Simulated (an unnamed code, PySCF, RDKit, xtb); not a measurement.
# MgNBrO2: a search for the lowest isomer, part 2 of 2

Task: start from the formula MgNBrO2, draw up candidate structures, narrow them down in stages, and characterise the one that lies lowest at 298.15 K.

xtb, the unnamed code and PySCF; isolated molecules. The steps go on from the part before.

## Step 12: Free energies and the winner

Energies in kcal/mol from c990a; G adds the thermal terms to the CCSD(T)/def2-SVP + MP2/def2-TZVPP - MP2/def2-SVP energy. The columns left of the relaxed level are at the tight-binding geometries.

| label | SMILES | spin | GFN2-xTB | HF/STO-3G | r2SCAN-D4/def2-SVP | B3LYP-D3(BJ)/6-311G** | HF/def2-SVP | MP2/def2-SVP | CCSD(T)/def2-SVP + MP2/def2-TZVPP - MP2/def2-SVP | G | share at equilibrium | T1 |
| --- | --- | --- | --- | --- | --- | --- | --- | --- | --- | --- | --- | --- |
| c990a | [Br][Mg]1[O][N][O]1 ‡ | singlet | 0.0 | 0.0 | 0.0 | 0.0 | 0.0 | 0.0 | 0.0 | 0.0 | 100.0 % | 0.017 |
| c626a | [O][N]1[O][Mg]1[Br] ‡ | singlet | 27.8 | 31.8 | 12.9 | 13.5 | 18.8 | 12.4 | 13.2 | 12.6 | < 0.1 % | 0.016 |

‡ marks the bonded skeleton alone, with all bonds drawn single: no Lewis structure was assigned that passes a check against the bond lengths.

Lowest found: c990a, `[Br][Mg]1[O][N][O]1` ‡, a singlet of point group C2v. Bond lengths: Br1–Mg2 2.335 Å, Mg2–O4 2.057 Å, N3–O4 1.265 Å, Mg2–O5 2.056 Å, N3–O5 1.265 Å. Angles: Br1–Mg2–O4 149.2°, Br1–Mg2–O5 149.2°, O4–Mg2–O5 61.7°, Mg2–O4–N3 92.8°, O4–N3–O5 112.8°, Mg2–O5–N3 92.8°.

```xyz
5

Br   -2.5179   -0.7768   -0.5225
Mg   -0.5685   -0.3546    0.6910
N     1.4905    0.0936    1.9723
O     1.4858   -0.2863    0.7653
O     0.3261    0.2197    2.4514
```

‡ marks the bonded skeleton alone, with all bonds drawn single: no Lewis structure was assigned that passes a check against the bond lengths.

## Step 13: Density, orbitals and dipole (PBE0/def2-TZVPD)

File input.yaml:

```yaml
crystal:
  periodic: [false, false, false]
  atoms:
    - {symbol: Br, position_ang: [-2.517941, -0.776788, -0.522480]}
    - {symbol: Mg, position_ang: [-0.568541, -0.354568, 0.691041]}
    - {symbol: "N", position_ang: [1.490513, 0.093585, 1.972301]}
    - {symbol: O, position_ang: [1.485757, -0.286261, 0.765342]}
    - {symbol: O, position_ang: [0.326143, 0.219663, 2.451402]}
basis:
  gaussian: {orbitals: def2-TZVPD}
hamiltonian: {xc: pbe0}
output: {forces: true, orbitals: {seedname: orbitals}}
```

On the command line:

```bash
$ dft run input.yaml --threads 2 --pin off --max-ram 4350MiB --events-out events.jsonl --progress --plain --runs-dir runs
```

What it wrote (excerpt; [...] marks lines left out):

```text
Warning: RAYON_NUM_THREADS=2 ignored (pool sized by the plan → 2); use --threads N
Functional definition: PBE0
  name "PBE0"
[...]
1327 factors; their error is unknown
[...]
mean field -81061.66954245 eV, -2978.9614101119 hartree, gradient 3.0e-5 eV, S^2 0.000000; 0 other end points of the search recorded, 0 dependent functions left out
[...]
reference -81061.66959064 eV, -2978.9614118831 hartree; 35, 35 occupied and 174, 174 virtual orbitals, 1327 factors
Total energy: -81061.66959064 eV, -2978.9614118831 hartree
Atom 0 at    -2.517941    -0.776788    -0.522480 Å, force     0.100325     0.021261     0.062516 eV/Å
Atom 1 at    -0.568541    -0.354568     0.691041 Å, force     0.286902     0.064122     0.177365 eV/Å
Atom 2 at     1.490513     0.093585     1.972301 Å, force    -0.778034    -0.167128    -0.484346 eV/Å
Atom 3 at     1.485757    -0.286261     0.765342 Å, force    -0.219869     0.221668     0.724819 eV/Å
Atom 4 at     0.326143     0.219663     2.451402 Å, force     0.610677    -0.139923    -0.480353 eV/Å
Dipole moment:     0.114232     0.023655     0.071322 e Å
```

Run time: 6.9 s. Hardware: 2 threads of Arm Neoverse V2, shared host.

## Step 14: Frequencies after a tight-binding relaxation (GFN2-xTB)

File start.xyz:

```xyz
5
c990a
Br    -2.517941    -0.776788    -0.522480
Mg    -0.568541    -0.354568     0.691041
N      1.490513     0.093585     1.972301
O      1.485757    -0.286261     0.765342
O      0.326143     0.219663     2.451402
```

On the command line:

```bash
$ xtb start.xyz --gfn 2 --ohess tight
```

What it wrote (excerpt; [...] marks lines left out):

```text
* xtb version 6.7.1
[...]
          :  # basis functions                  32          :
[...]
          :  # electrons                        26          :
[...]
          :  Hamiltonian                  GFN2-xTB          :
[...]
          :  net charge                          0          :
          :  unpaired electrons                  0          :
[...]
   *** convergence criteria satisfied after 19 iterations ***
[...]
   *** GEOMETRY OPTIMIZATION CONVERGED AFTER 7 ITERATIONS ***
[...]
   *** convergence criteria satisfied after 3 iterations ***
[...]
         ::                     SUMMARY                     ::
         :::::::::::::::::::::::::::::::::::::::::::::::::::::
         :: total energy             -15.703087515581 Eh    ::
         :: gradient norm              0.000299258235 Eh/a0 ::
         :: HOMO-LUMO gap              1.982554803969 eV    ::
         ::.................................................::
         :: SCC energy               -15.742935266430 Eh    ::
         :: -> isotropic ES            0.085991540278 Eh    ::
         :: -> anisotropic ES          0.007358496061 Eh    ::
         :: -> anisotropic XC         -0.004740431940 Eh    ::
         :: -> dispersion             -0.002836998026 Eh    ::
         :: repulsion energy           0.039847750849 Eh    ::
         :: add. restraining           0.000000000000 Eh    ::
         :: total charge              -0.000000000000 e     ::
         :::::::::::::::::::::::::::::::::::::::::::::::::::::
[...]
        13        2.0000           -0.4224729             -11.4961 (HOMO)
        14                         -0.3496153              -9.5135 (LUMO)
[...]
     #   Z          covCN         q      C6AA      α(0)
     1  35          0.756    -0.234   190.962    22.279
     2  12          2.832     0.495   104.706    23.857
     3   7          2.533     0.294    16.622     6.055
     4   8          1.621    -0.277    18.636     5.827
     5   8          1.621    -0.277    18.636     5.827
[...]
          | TOTAL ENERGY              -15.703087515581 Eh   |
          | TOTAL ENTHALPY            -15.685540118419 Eh   |
          | TOTAL FREE ENERGY         -15.722464240997 Eh   |
          | GRADIENT NORM               0.000299237173 Eh/α |
[...]
```

## Step 15: Electronic excitations (TD-CAM-B3LYP/def2-SVPD)

An in-house driver calls PySCF's response routines at TD-CAM-B3LYP/def2-SVPD; it has no typed input.

What it wrote:

```text
coarse grid: 29048 points
cycle   1  E = -2978.8443749638  dE = -3.848e-01  |g| = 9.635e-01  |ddm| = 2.868e+00
cycle   2  E = -2978.6338711544  dE =  2.105e-01  |g| = 1.502e+00  |ddm| = 1.647e+00
cycle   3  E = -2979.0255784697  dE = -3.917e-01  |g| = 7.611e-02  |ddm| = 9.402e-01
cycle   4  E = -2979.0270494548  dE = -1.471e-03  |g| = 2.867e-02  |ddm| = 1.720e-01
cycle   5  E = -2979.0272618361  dE = -2.124e-04  |g| = 9.720e-03  |ddm| = 4.111e-02
cycle   6  E = -2979.0272775842  dE = -1.575e-05  |g| = 1.311e-03  |ddm| = 1.260e-02
cycle   7  E = -2979.0272785824  dE = -9.983e-07  |g| = 3.919e-04  |ddm| = 4.209e-03
final grid: 58016 points
cycle   8  E = -2979.0272407135  dE = -1.041e-07  |g| = 2.309e-04  |ddm| = 1.148e-03
cycle   9  E = -2979.0272407212  dE = -7.692e-09  |g| = 1.946e-04  |ddm| = 5.412e-04
cycle  10  E = -2979.0272407281  dE = -6.911e-09  |g| = 8.431e-05  |ddm| = 2.051e-04
cycle  11  E = -2979.0272407294  dE = -1.318e-09  |g| = 1.575e-05  |ddm| = 6.597e-05
cycle  12  E = -2979.0272407295  dE = -8.731e-11  |g| = 1.089e-05  |ddm| = 3.099e-05
converged SCF energy = -2979.0272407295

Static polarisability (au): isotropic 55.477, principal 44.660 54.833 66.937

Singlet excitations
state   eV       nm        f      main configurations
  1   3.9144    316.7   0.00080   H-2->L 0.81, H-3->L 0.16
  2   4.6753    265.2   0.00000   H-4->L 0.96
  3   5.7496    215.6   0.00001   H->L 0.94
  4   5.8177    213.1   0.03103   H->L+1 0.94
  5   5.8258    212.8   0.01001   H-1->L 0.95
  6   5.8524    211.9   0.06009   H-1->L+1 0.96
  7   6.3874    194.1   0.09707   H-5->L 0.87
  8   6.9104    179.4   0.26986   H-2->L+1 0.84

Triplet excitations (Tamm-Dancoff, eV): 2.7029 4.0492 4.2471
```

The roots found:

| excited state | energy (eV) | strength |
| --- | --- | --- |
| 1 | 3.914 | 0.0008 |
| 2 | 4.675 | 0.0000 |
| 3 | 5.750 | 0.0000 |
| 4 | 5.818 | 0.0310 |
| 5 | 5.826 | 0.0100 |
| 6 | 5.852 | 0.0601 |
| 7 | 6.387 | 0.0971 |
| 8 | 6.910 | 0.2699 |

## Step 16: NMR shieldings (GIAO PBE0/pcSseg-1)

An in-house driver calls PySCF's response routines at GIAO PBE0/pcSseg-1; it has no typed input.

What it wrote:

```text
coarse grid: 29048 points
cycle   1  E = -2978.3846902239  dE = -4.838e-01  |g| = 1.160e+00  |ddm| = 2.515e+00
cycle   2  E = -2978.0235779545  dE =  3.611e-01  |g| = 1.784e+00  |ddm| = 1.340e+00
cycle   3  E = -2978.5503975346  dE = -5.268e-01  |g| = 2.549e-01  |ddm| = 9.048e-01
cycle   4  E = -2978.5611733865  dE = -1.078e-02  |g| = 4.921e-02  |ddm| = 1.940e-01
cycle   5  E = -2978.5616947254  dE = -5.213e-04  |g| = 1.586e-02  |ddm| = 5.945e-02
cycle   6  E = -2978.5617397065  dE = -4.498e-05  |g| = 2.322e-03  |ddm| = 1.480e-02
cycle   7  E = -2978.5617402445  dE = -5.380e-07  |g| = 6.057e-04  |ddm| = 1.972e-03
final grid: 58016 points
cycle   8  E = -2978.5617284229  dE =  9.819e-08  |g| = 1.150e-03  |ddm| = 1.366e-03
cycle   9  E = -2978.5617272088  dE =  1.214e-06  |g| = 2.814e-03  |ddm| = 2.277e-03
cycle  10  E = -2978.5617286514  dE = -1.443e-06  |g| = 2.304e-04  |ddm| = 1.617e-03
cycle  11  E = -2978.5617286582  dE = -6.832e-09  |g| = 2.799e-05  |ddm| = 1.683e-04
cycle  12  E = -2978.5617286584  dE = -1.091e-10  |g| = 1.573e-05  |ddm| = 2.329e-05
converged SCF energy = -2978.5617286584

GIAO shielding tensors (ppm)
atom      isotropic    diamagn.    paramagn.     s11        s22        s33       span
  0 Br    2986.274    3124.150    -137.876   2901.562   2949.458   3107.803    206.241
  1 Mg     519.368     707.962    -188.593    416.905    471.112    670.088    253.184
  2 N     -452.169     293.277    -745.446  -1095.185   -322.223     60.900   1156.085
  3 O     -340.041     397.444    -737.485   -675.768   -400.107     55.752    731.520
  4 O     -339.960     405.192    -745.152   -675.690   -399.883     55.693    731.383
```

Isotropic shieldings (absolute, not shifts; non-relativistic, which misses 10 ppm and more beside bromine and heavier atoms):

| atoms | shielding (ppm) |
| --- | --- |
| Br1 | 2986.3 |
| Mg2 | 519.4 |
| N3 | -452.2 |
| O4 | -340.0 |
| O5 | -340.0 |

## Step 17: The cation at the same geometry (PBE0/def2-TZVPD)

File input.yaml:

```yaml
crystal:
  periodic: [false, false, false]
  atoms:
    - symbol: Br
      position_ang: [-2.517941, -0.776788, -0.522480]
    - symbol: Mg
      position_ang: [-0.568541, -0.354568, 0.691041]
    - symbol: N
      position_ang: [1.490513, 0.093585, 1.972301]
    - symbol: O
      position_ang: [1.485757, -0.286261, 0.765342]
    - symbol: O
      position_ang: [0.326143, 0.219663, 2.451402]
basis:
  gaussian:
    orbitals: def2-TZVPD
total_charge: 1
magnetization:
  spin_polarized: true
  initial_magnetization: 1
hamiltonian:
  xc: {name: PBE0}
```

On the command line:

```bash
$ dft run input.yaml --threads 2 --pin off --max-ram 4350MiB --events-out events.jsonl --progress --plain --runs-dir runs
```

What it wrote (excerpt; [...] marks lines left out):

```text
Warning: RAYON_NUM_THREADS=2 ignored (pool sized by the plan → 2); use --threads N
[... 2 set-up lines as earlier in the session ...]
[...]
1327 factors; their error is unknown
[...]
mean field -81051.04082647 eV, -2978.5708120040 hartree, gradient 9.5e-6 eV, S^2 0.756349; 14 other end points of the search recorded, 0 dependent functions left out
reference -81051.04087756 eV, -2978.5708138817 hartree; 35, 34 occupied and 174, 175 virtual orbitals, 1327 factors
Total energy: -81051.04087756 eV, -2978.5708138817 hartree
```

It took 86 s on 2 threads of Arm Neoverse V2, shared host; peak memory 1.2 GiB.

Difference from the parent: 10.63 eV.

## Step 18: The anion at the same geometry (PBE0/def2-TZVPD)

File input.yaml:

```yaml
crystal:
  periodic: [false, false, false]
  atoms:
    - {symbol: Br, position_ang: [-2.517941, -0.776788, -0.522480]}
    - {symbol: Mg, position_ang: [-0.568541, -0.354568, 0.691041]}
    - {symbol: N, position_ang: [1.490513, 0.093585, 1.972301]}
    - {symbol: O, position_ang: [1.485757, -0.286261, 0.765342]}
    - {symbol: O, position_ang: [0.326143, 0.219663, 2.451402]}
basis:
  gaussian:
    orbitals: def2-TZVPD
total_charge: -1
magnetization:
  spin_polarized: true
  initial_magnetization: 1
hamiltonian:
  xc: pbe0
scf:
  lower_state_search: "off"
```

On the command line:

```bash
$ dft run input.yaml --threads 2 --pin off --max-ram 4350MiB --events-out events.jsonl --progress --plain --runs-dir runs
```

What it wrote (excerpt; [...] marks lines left out):

```text
Warning: RAYON_NUM_THREADS=2 ignored (pool sized by the plan → 2); use --threads N
[... 2 set-up lines as earlier in the session ...]
[...]
1327 factors; their error is unknown
[...]
mean field -81062.32669937 eV, -2978.9855601832 hartree, gradient 6.0e-6 eV, S^2 0.755673; 0 other end points of the search recorded, 0 dependent functions left out
reference -81062.32674460 eV, -2978.9855618454 hartree; 36, 35 occupied and 173, 174 virtual orbitals, 1327 factors
Total energy: -81062.32674460 eV, -2978.9855618454 hartree
Checks for a lower state left out: stability, starts, cluster_reference, orbital_swaps, neighbouring_geometries, increment
```

Run time: 11 s. Hardware: 2 threads of Arm Neoverse V2, shared host; peak memory 0.71 GiB.

Parent less the species with the added electron: 0.66 eV.

## Step 19: The triplet at the same geometry (PBE0/def2-TZVPD)

File input.yaml:

```yaml
crystal:
  periodic: [false, false, false]
  atoms:
    - symbol: Br
      position_ang: [-2.517941, -0.776788, -0.522480]
    - symbol: Mg
      position_ang: [-0.568541, -0.354568, 0.691041]
    - symbol: N
      position_ang: [1.490513, 0.093585, 1.972301]
    - symbol: O
      position_ang: [1.485757, -0.286261, 0.765342]
    - symbol: O
      position_ang: [0.326143, 0.219663, 2.451402]
basis:
  gaussian:
    orbitals: def2-TZVPD
magnetization:
  spin_polarized: true
  initial_magnetization: 2
hamiltonian:
  xc: pbe0
```

On the command line:

```bash
$ dft run input.yaml --threads 2 --pin off --max-ram 4350MiB --events-out events.jsonl --progress --plain --runs-dir runs
```

What it wrote:

```text
Warning: RAYON_NUM_THREADS=2 ignored (pool sized by the plan → 2); use --threads N
[... 2 set-up lines as earlier in the session ...]
  parameter a = 0.25
  parameter kappa = 0.804
  parameter beta = 0.06672455060314922
  exchange = (1 - a)*pbe_x(kappa = kappa, mu = beta*pi^2/3) + a*exact_x
  correlation = pbe_c(beta = beta)
1327 factors; their error is unknown
mean field evaluation 1: about -81045.7196 eV, gradient 4.5e1 eV
mean field evaluation 2: about -80800.9339 eV, gradient 1.6e2 eV
mean field evaluation 4: about -81042.2276 eV, gradient 4.6e1 eV
mean field evaluation 8: about -81058.3694 eV, gradient 5.2e0 eV
mean field evaluation 16: about -81058.9304 eV, gradient 4.9e-2 eV
mean field evaluation 32: about -81058.5765 eV, gradient 1.6e0 eV
mean field -81058.93045417 eV, -2978.8607504744 hartree, gradient 3.9e-5 eV, S^2 2.008099; 4 other end points of the search recorded, 0 dependent functions left out
reference -81058.93050025 eV, -2978.8607521678 hartree; 36, 34 occupied and 173, 175 virtual orbitals, 1327 factors
Total energy: -81058.93050025 eV, -2978.8607521678 hartree
```

Run time: 16 s. Hardware: 2 threads of Arm Neoverse V2, shared host; peak memory 0.82 GiB.

It lies 2.74 eV above the singlet.

## Step 20: Summary of results

This closing draws on all 2 parts.

| quantity | value |
| --- | --- |
| lowest structure found | [Br][Mg]1[O][N][O]1 ‡, singlet, C2v |
| next finalist | [O][N]1[O][Mg]1[Br] ‡, singlet, 12.6 kcal/mol higher in G |
| share at equilibrium, among the finalists | 100.0 % |
| funnel | 10 starts, 8 minima at GFN2-xTB, 6 screening runs, 4 relaxed, 2 ranked |
| harmonic wavenumbers, lowest and highest (B3LYP-D3(BJ)/6-311G**) | 96 and 1327 cm⁻¹ |
| rotational constants, same geometry | 0.4743, 0.03011, 0.02831 cm⁻¹ |
| dipole moment (PBE0/def2-TZVPD) | 0.66 D |
| HOMO energy (PBE0/def2-TZVPD) | -8.38 eV |
| LUMO energy (PBE0/def2-TZVPD) | -2.76 eV |
| HOMO–LUMO gap (PBE0/def2-TZVPD) | 5.62 eV |
| lowest excitation (TD-CAM-B3LYP/def2-SVPD) | 3.91 eV (f = 0.001) |
| strongest of the states computed, same level | 6.91 eV (f = 0.270) |
| lowest triplet excitation, same level, Tamm-Dancoff | 2.70 eV |
| vertical ionisation energy | 10.63 eV |
| vertical electron affinity | 0.66 eV |
| vertical triplet less singlet | +2.74 eV |

In words: `[Br][Mg]1[O][N][O]1` ‡ comes out lowest. The next finalist is drawn with the same bonds, or is the same ion pair with the metal elsewhere. GFN2-xTB, HF/STO-3G, r2SCAN-D4/def2-SVP, B3LYP-D3(BJ)/6-311G**, HF/def2-SVP and MP2/def2-SVP already put its bonding pattern lowest among the structures in one piece. One minimum inside the window was never screened. Lowest found is not proven lowest: the search is finite, and each finalist counts with one conformer. Bonds to the alkali or alkaline-earth atom are largely ionic, and its place along soft bends is ill-defined. The lowest isomer need not be the one that is made and kept in a bottle, which depends on barriers.

‡ marks the bonded skeleton alone, with all bonds drawn single: no Lewis structure was assigned that passes a check against the bond lengths.
